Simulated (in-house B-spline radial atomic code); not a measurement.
# Excitations of Pa²³⁺ as exact exchange is dialled in

Aim: follow the lowest excitations, the threshold and the polarisability of Pa²³⁺ as the share of exact exchange in a PBE hybrid goes from none to all.

The numbers are computed with in-house B-spline radial atomic code version 1 (linear response of a closed shell, each method with its own adiabatic kernel; spin-free one-electron X2C, finite nucleus; B-spline basis; no spin-orbit coupling, no double excitations; only terms of natural parity, (−1)^L, with L up to 3 are computed), except any that are marked as measured or tabulated.

### Step 1. Starting point

```
element       : protactinium (Z = 91)
charge        : +23
configuration : [Xe] 4f14
runs          : 0 % exact exchange; 10 % exact exchange; 20 % exact exchange; 30 % exact exchange; 40 % exact exchange; 50 % exact exchange; 60 % exact exchange; 70 % exact exchange; 80 % exact exchange; 90 % exact exchange; 100 % exact exchange
```

Outer shells as boxes (Hund's rule):

Pa²³⁺
```
[Xe] core
4f [↑↓][↑↓][↑↓][↑↓][↑↓][↑↓][↑↓]
```

Rows of excitations, here in order of energy, give L, multiplicity, 0 for full response or 1 for Tamm-Dancoff, hole, particle, weight of that channel, energy (hartree) and multipole strength; threshold is minus the highest occupied level of the method. polarisability lists the dipole (1), quadrupole (2) and octupole (3) values; f_sum adds the dipole strengths of the shells that respond, at most the outer three principal shells; real and imaginary give α at real and imaginary frequencies.

### Step 2. 0 % exact exchange

Input settings:

```ini
Z = 91
electrons = 68.0
configuration = [Xe] 4f14
hamiltonian = x2c
method = pbeh
box_radius = 5.03
exact_exchange_fraction = 0.0
rms_radius = 5.699522479557397
intervals = 65
```

On the command line:

```console
$ python run_td.py task.json out
```

task.json lists these runs, among others, and the program works through them in turn.

From the run's result record (rounded, not every field):

```text
{
  "status": "converged",
  "c6 [hartree bohr^6]": 0.3308163,
  "f_sum": 61.3473,
  "imaginary [hartree, bohr^3]": {
    "u": [0.0, 3.53, 8.23, 14.1, 23.5, 35.3, 52.9, 82.3, 118.0, 176.0, 294.0, 588.0],
    "alpha": [0.2548, 0.188751, 0.100303, 0.0572843, 0.0319928, 0.0191618, 0.0108722, 0.0055015, 0.00304159, 0.00153073, 0.000610693, 0.000166457]
  },
  "real [hartree, bohr^3]": {"omega": [0.52, 1.3, 2.08, 2.86, 3.64, 4.16, 4.68], "alpha": [0.256891, 0.268585, 0.294081, 0.343879, 0.451045, 0.61632, 1.11884]},
  "excitations": [
    [1, 3, 0, "5p", "5d", 1.0, 4.32874, 0.0],
    [1, 3, 1, "5p", "5d", 1.0, 4.33185, 0.0],
    [3, 3, 0, "5p", "5d", 0.999, 4.36385, 0.0],
    [3, 3, 1, "5p", "5d", 1.0, 4.367, 0.0],
    [3, 1, 0, "5p", "5d", 1.0, 4.5448, 0.89745],
    [3, 1, 1, "5p", "5d", 1.0, 4.54727, 0.92475],
    [1, 1, 0, "5p", "5d", 0.992, 5.19603, 5.3791],
    [1, 1, 1, "5p", "5d", 0.996, 5.29937, 6.7077],
    [2, 3, 0, "5s", "5d", 0.977, 8.28381, 0.0],
    [2, 3, 1, "5s", "5d", 0.979, 8.28527, 0.0],
    [2, 1, 0, "5s", "5d", 0.942, 8.46921, 0.61375],
    [2, 1, 1, "5s", "5d", 0.942, 8.47252, 0.62541],
    [2, 3, 0, "5p", "5f", 0.98, 8.88812, 0.0],
    [2, 3, 1, "5p", "5f", 0.979, 8.88945, 0.0],
    [1, 3, 0, "5p", "6s", 1.0, 8.9344, 0.0],
    [1, 3, 1, "5p", "6s", 1.0, 8.93471, 0.0],
    [1, 1, 0, "5p", "6s", 1.0, 8.99106, 1.1203],
    [1, 1, 1, "5p", "6s", 1.0, 8.99216, 1.1318],
    [2, 1, 0, "5p", "5f", 0.948, 9.26142, 6.172],
    [2, 1, 1, "5p", "5f", 0.941, 9.27464, 6.5072],
    "... 76 more rows left out ..."
  ],
  "polarisability [au]": {"1": 0.2547999, "2": 0.09690966, "3": 0.09192221},
  "threshold [hartree]": 24.89825,
  "highest [hartree]": ["5p", -24.89825],
  "lowest_empty [hartree]": -20.4233,
  "responding_from_n": 3,
  "orbital_gaps [hartree]": {"5p-6s": 8.964417, "5p-6p": 10.66069, "5p-5d": 4.474953, "5p-5f": 8.99623}
}
```

Run time: 3.5 s. Hardware: 1 thread of Intel Xeon Platinum 8375C at 2.90GHz (Ice Lake), shared host; peak memory 0.21 GiB.

The first dipole-allowed state is 5p→5d ¹P, 141.39 eV (f = 5.38). Without spin-orbit coupling the levels of so heavy an atom are a model. α = 0.2548 bohr³.

The states in eV; those that feel the box are left out:

```csv
state,weight,full (eV),Tamm-Dancoff (eV),f
5p→5d ³P,1.00,117.79,117.88,-
5p→5d ³F,1.00,118.75,118.83,-
5p→5d ¹F,1.00,123.67,123.74,-
5p→5d ¹P,0.99,141.39,144.20,5.38
5s→5d ³D,0.98,225.41,225.45,-
5s→5d ¹D,0.94,230.46,230.55,-
5p→5f ³D,0.98,241.86,241.89,-
5p→6s ³P,1.00,243.12,243.13,-
5p→6s ¹P,1.00,244.66,244.69,1.12
5p→5f ¹D,0.95,252.02,252.38,-
5p→6p ³S,1.00,288.17,288.19,-
5p→6p ³D,1.00,289.27,289.27,-
5p→6p ¹D,1.00,290.29,290.32,-
5p→6p ¹S,0.99,296.15,296.46,-
```

### Step 3. 10 % exact exchange

The settings differ from step 2 so:

```diff
@@ -6,3 +6,3 @@
 box_radius = 5.03
-exact_exchange_fraction = 0.0
+exact_exchange_fraction = 0.1
 rms_radius = 5.699522479557397
```

From the record:

```text
{
  "status": "converged",
  "c6 [hartree bohr^6]": 0.3309369,
  "f_sum": 61.3483,
  "excitations": [
    [1, 3, 0, "5p", "5d", 1.0, 4.3276, 0.0],
    [1, 3, 1, "5p", "5d", 1.0, 4.33083, 0.0],
    [3, 3, 0, "5p", "5d", 0.999, 4.36679, 0.0],
    [3, 3, 1, "5p", "5d", 1.0, 4.37059, 0.0],
    [3, 1, 0, "5p", "5d", 1.0, 4.54974, 0.90735],
    [3, 1, 1, "5p", "5d", 1.0, 4.55192, 0.93092],
    [1, 1, 0, "5p", "5d", 0.992, 5.19618, 5.3881],
    [1, 1, 1, "5p", "5d", 0.996, 5.29908, 6.7146],
    [2, 3, 0, "5s", "5d", 0.962, 8.31254, 0.0],
    [2, 3, 1, "5s", "5d", 0.965, 8.31414, 0.0],
    [2, 1, 0, "5s", "5d", 0.953, 8.51714, 0.71465],
    [2, 1, 1, "5s", "5d", 0.953, 8.52074, 0.7272],
    [2, 3, 0, "5p", "5f", 0.966, 8.92198, 0.0],
    [2, 3, 1, "5p", "5f", 0.965, 8.92311, 0.0],
    [1, 3, 0, "5p", "6s", 1.0, 8.9573, 0.0],
    [1, 3, 1, "5p", "6s", 1.0, 8.95762, 0.0],
    "... 80 more rows left out ..."
  ],
  "polarisability [au]": {"1": 0.2549231, "2": 0.09683606, "3": 0.09213245},
  "threshold [hartree]": 24.96206,
  "highest [hartree]": ["5p", -24.96206],
  "lowest_empty [hartree]": -20.3695,
  "orbital_gaps [hartree]": {"5p-6s": 9.077653, "5p-6p": 10.77004, "5p-5d": 4.592561, "5p-5f": 9.131239}
}
```

It took 6.8 s on 1 thread of Intel Xeon Platinum 8375C at 2.90GHz (Ice Lake), shared host; peak memory 0.21 GiB.

Lowest ¹P state: 5p→5d ¹P at 141.40 eV, oscillator strength 5.39. Without spin-orbit coupling the levels of so heavy an atom are a model. α = 0.2549 bohr³.

### Step 4. 20 % exact exchange

The settings differ from step 3 so:

```diff
@@ -6,3 +6,3 @@
 box_radius = 5.03
-exact_exchange_fraction = 0.1
+exact_exchange_fraction = 0.2
 rms_radius = 5.699522479557397
```

From the record:

```text
{
  "status": "converged",
  "c6 [hartree bohr^6]": 0.33106,
  "f_sum": 61.3493,
  "excitations": [
    [1, 3, 0, "5p", "5d", 1.0, 4.32644, 0.0],
    [1, 3, 1, "5p", "5d", 1.0, 4.32981, 0.0],
    [3, 3, 0, "5p", "5d", 0.999, 4.3695, 0.0],
    [3, 3, 1, "5p", "5d", 1.0, 4.37408, 0.0],
    [3, 1, 0, "5p", "5d", 1.0, 4.55444, 0.91726],
    [3, 1, 1, "5p", "5d", 1.0, 4.55645, 0.93706],
    [1, 1, 0, "5p", "5d", 0.992, 5.19631, 5.397],
    [1, 1, 1, "5p", "5d", 0.997, 5.29877, 6.7215],
    [2, 3, 0, "5s", "5d", 0.945, 8.33912, 0.0],
    [2, 3, 1, "5s", "5d", 0.949, 8.34086, 0.0],
    [2, 1, 0, "5s", "5d", 0.963, 8.56398, 0.83217],
    [2, 1, 1, "5s", "5d", 0.963, 8.56791, 0.84577],
    "... 84 more rows left out ..."
  ],
  "polarisability [au]": {"1": 0.2550474, "2": 0.09676307, "3": 0.0923467},
  "threshold [hartree]": 25.02586,
  "highest [hartree]": ["5p", -25.02586],
  "lowest_empty [hartree]": -20.31582,
  "orbital_gaps [hartree]": {"5p-6s": 9.190743, "5p-6p": 10.87917, "5p-5d": 4.71004, "5p-5f": 9.265984}
}
```

It took 5.8 s on 1 thread of Intel Xeon Platinum 8375C at 2.90GHz (Ice Lake), shared host; peak memory 0.21 GiB.

Lowest ¹P state: 5p→5d ¹P at 141.40 eV, oscillator strength 5.40. Without spin-orbit coupling the levels of so heavy an atom are a model. α = 0.2550 bohr³.

### Step 5. 30 % exact exchange

The settings differ from step 4 so:

```diff
@@ -6,3 +6,3 @@
 box_radius = 5.03
-exact_exchange_fraction = 0.2
+exact_exchange_fraction = 0.3
 rms_radius = 5.699522479557397
```

From the record:

```text
{
  "status": "converged",
  "c6 [hartree bohr^6]": 0.3311855,
  "f_sum": 61.3503,
  "excitations": [
    [1, 3, 0, "5p", "5d", 1.0, 4.32526, 0.0],
    [1, 3, 1, "5p", "5d", 1.0, 4.32879, 0.0],
    [3, 3, 0, "5p", "5d", 0.999, 4.37196, 0.0],
    [3, 3, 1, "5p", "5d", 0.999, 4.37746, 0.0],
    [3, 1, 0, "5p", "5d", 1.0, 4.55892, 0.92717],
    [3, 1, 1, "5p", "5d", 1.0, 4.56087, 0.94318],
    [1, 1, 0, "5p", "5d", 0.992, 5.19641, 5.4058],
    [1, 1, 1, "5p", "5d", 0.997, 5.29846, 6.7282],
    [2, 3, 0, "5s", "5d", 0.926, 8.36362, 0.0],
    [2, 3, 1, "5s", "5d", 0.93, 8.36551, 0.0],
    [2, 1, 0, "5s", "5d", 0.973, 8.60958, 0.9684],
    [2, 1, 1, "5s", "5d", 0.973, 8.61391, 0.98337],
    "... 84 more rows left out ..."
  ],
  "polarisability [au]": {"1": 0.2551727, "2": 0.0966907, "3": 0.09256499},
  "threshold [hartree]": 25.08963,
  "highest [hartree]": ["5p", -25.08963],
  "lowest_empty [hartree]": -20.26224,
  "orbital_gaps [hartree]": {"5p-6s": 9.303685, "5p-6p": 10.98808, "5p-5d": 4.82739, "5p-5f": 9.400465}
}
```

Run time: 6.6 s. Hardware: 1 thread of Intel Xeon Platinum 8375C at 2.90GHz (Ice Lake), shared host; peak memory 0.21 GiB.

The first dipole-allowed state is 5p→5d ¹P, 141.40 eV (f = 5.41). Without spin-orbit coupling the levels of so heavy an atom are a model. α = 0.2552 bohr³.

### Step 6. 40 % exact exchange

The settings differ from step 5 so:

```diff
@@ -6,3 +6,3 @@
 box_radius = 5.03
-exact_exchange_fraction = 0.3
+exact_exchange_fraction = 0.4
 rms_radius = 5.699522479557397
```

From the record:

```text
{
  "status": "converged",
  "c6 [hartree bohr^6]": 0.3313134,
  "f_sum": 61.3513,
  "excitations": [
    [1, 3, 0, "5p", "5d", 1.0, 4.32406, 0.0],
    [1, 3, 1, "5p", "5d", 1.0, 4.32777, 0.0],
    [3, 3, 0, "5p", "5d", 0.999, 4.3742, 0.0],
    [3, 3, 1, "5p", "5d", 0.999, 4.38073, 0.0],
    [3, 1, 0, "5p", "5d", 1.0, 4.56317, 0.93709],
    [3, 1, 1, "5p", "5d", 1.0, 4.56519, 0.94927],
    [1, 1, 0, "5p", "5d", 0.992, 5.19649, 5.4146],
    [1, 1, 1, "5p", "5d", 0.997, 5.29814, 6.735],
    [2, 3, 0, "5s", "5d", 0.906, 8.3862, 0.0],
    [2, 3, 1, "5s", "5d", 0.909, 8.38824, 0.0],
    [2, 1, 0, "5s", "5d", 0.983, 8.65381, 1.1253],
    [2, 1, 1, "5s", "5d", 0.982, 8.6586, 1.1421],
    "... 84 more rows left out ..."
  ],
  "polarisability [au]": {"1": 0.2552991, "2": 0.09661893, "3": 0.09278736},
  "threshold [hartree]": 25.15338,
  "highest [hartree]": ["5p", -25.15338],
  "lowest_empty [hartree]": -20.20877,
  "orbital_gaps [hartree]": {"5p-6s": 9.416479, "5p-6p": 11.09675, "5p-5d": 4.944611, "5p-5f": 9.534683}
}
```

It took 6.8 s on 1 thread of Intel Xeon Platinum 8375C at 2.90GHz (Ice Lake), shared host; peak memory 0.21 GiB.

The first dipole-allowed state is 5p→5d ¹P, 141.40 eV (f = 5.41). Without spin-orbit coupling the levels of so heavy an atom are a model. α = 0.2553 bohr³.

(Part 1 of 2 ends here.)
